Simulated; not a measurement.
# CoC: magnetic order and moments, part 3 of 3

The task, for CoC: relax the cell, then find which magnetic order is lowest.

DFT PBE, scalar-relativistic, plane waves, PAW for the base; runs at other levels say so in their headings and inputs. Steps at another level of theory say so in their titles or inputs.

### Step 9. Magnetic start with r2SCAN: large parallel starting moments

File input.yaml:

```yaml
crystal:
  lattice:
    - [0.0, 2.1315410343, 2.1315410343]
    - [2.1315410343, 0.0, 2.1315410343]
    - [2.1315410343, 2.1315410343, 0.0]
  atoms:
    - { symbol: Co, position: [0.0, 0.0, 0.0], spin: 3.5 }
    - { symbol: C, position: [0.25, 0.25, 0.25] }
basis:
  ecutwfc: 500
kpoints:
  mp_grid: { grid: [16, 16, 16] }
hamiltonian:
  xc: r2scan
scf:
  occupations: { method: gaussian, width: 0.1 }
  lower_state_search: "off"
output:
  forces: true
  stress: true
  eigenvalues: true
  populations: true
magnetization:
  spin_polarized: true
```

Command:

```bash
$ dft run input.yaml --threads 1 --pin off --max-ram 2560MiB --backend cpu --events-out ev --progress --plain --runs-dir out
```

The program printed, cut to the lines that bear on the results:

```text
Warning: RAYON_NUM_THREADS=1 ignored (pool sized by the plan → 1); use --threads N
[...]
Pseudopotentials: kind: paw
Pseudopotential: Co, paw, valence charge 17, recommended cutoff 500 eV (meta_gga), Co.paw
Pseudopotential: C, paw, valence charge 4, recommended cutoff 500 eV (meta_gga), C.paw
Functional definition: r2SCAN
[...]
Crystal: 2 atoms, lattice volume = 19.369 Å³
Basis set: ecut = 500 eV, 531 PW (Γ), exchange–correlation on 96×96×96 points (64 copies of the dense FFT grid, shifted against one another)
[...]
WARN: the starting moments were not kept: the SCF closed with an absolute magnetisation of 1.0e-5 μB, where they sum to 3.5 μB in size (1 site). That is at most 0.1 of that sum. Measured as dr2_m measures the in/out step, that magnetisation stands 7.9e-11 eV from none, at or under the [...]
--- Stress (GPa, compression-positive) ---
       -5.222628       0.000000       0.000000
        0.000000      -5.222628      -0.000000
        0.000000      -0.000000      -5.222628
  P = ⅓ Tr σ = -5.2226 GPa (-52.226 kbar)
--- Band table (eV; the first three rows and the last of 290) ---
  k-point 0 ↑: bands = ["-85.5039", "-47.3237", "-47.3237", "-47.3237", "-0.9133", "8.6517", "8.6517", "8.6517", "11.6162", "11.6162", "19.2664", "19.2664", "19.2664", "22.0241", "29.4782", "29.4782", "29.4782"]
[...]
--- Löwdin populations: 2 sites ---
  site symbol       q [e]    m [muB]
     0     Co     16.2466     0.0000
     1      C      4.6511    -0.0000
  spilling = 0.004867 (of n_electrons = 21.000000)
```

It took 62 s on 1 thread of Intel Xeon Platinum 8259CL at 2.50GHz (Skylake/Cascade Lake), shared host; peak memory 0.51 GiB.

Read-out: -2690.9663 eV/atom at zero smearing, pressure -5.22 GPa and no gap on the mesh. The moments have vanished. The log warns that the starting moments were lost; that the state wasn't tested for a lower one.

### Step 10. Which state is lowest with r2SCAN

All runs keep the base geometry. Energies are extrapolated to zero smearing. The moments by site are integrated in spheres around the atoms, sized by the neighbour distance.

```tsv
start	ends	energy above the lowest (meV/atom)	site moments (μB)	gap on the mesh (eV)	pressure (GPa)	CPU time
no spin	non-magnetic (imposed)	0.00	none	metal	-5.2	10 s
large parallel starting moments	non-magnetic	0.00	none over 0.05	metal	-5.2	62 s
```

### Step 11. What came out

What follows sums up all 3 parts. Changes of volume or cell count from the first structure of part 1.

| quantity | value |
| --- | --- |
| relaxed cell (conventional) | a = 4.263 Å, b = 4.263 Å, c = 4.263 Å, α = 90.00°, β = 90.00°, γ = 90.00° |
| space group (0.01 Å) | F-43m (No. 216) |
| volume | 9.68 Å³/atom |
| formation energy (elements from runs with the same settings, not shown) | +0.57 eV/atom |
| magnetic state | non-magnetic from all starts in the table |
| magnetic state with r2SCAN | non-magnetic from all starts in the table |

The cell shrank by 10.0 % in volume on relaxing. All starts in the table end without moments: as far as tried, the cell is non-magnetic at this level. All starts in the table with r2SCAN end without moments: as far as tried, the cell is non-magnetic at this level. A spin-polarised run here lost its starting moments, which speaks against magnetism, though one start doesn't rule it out.
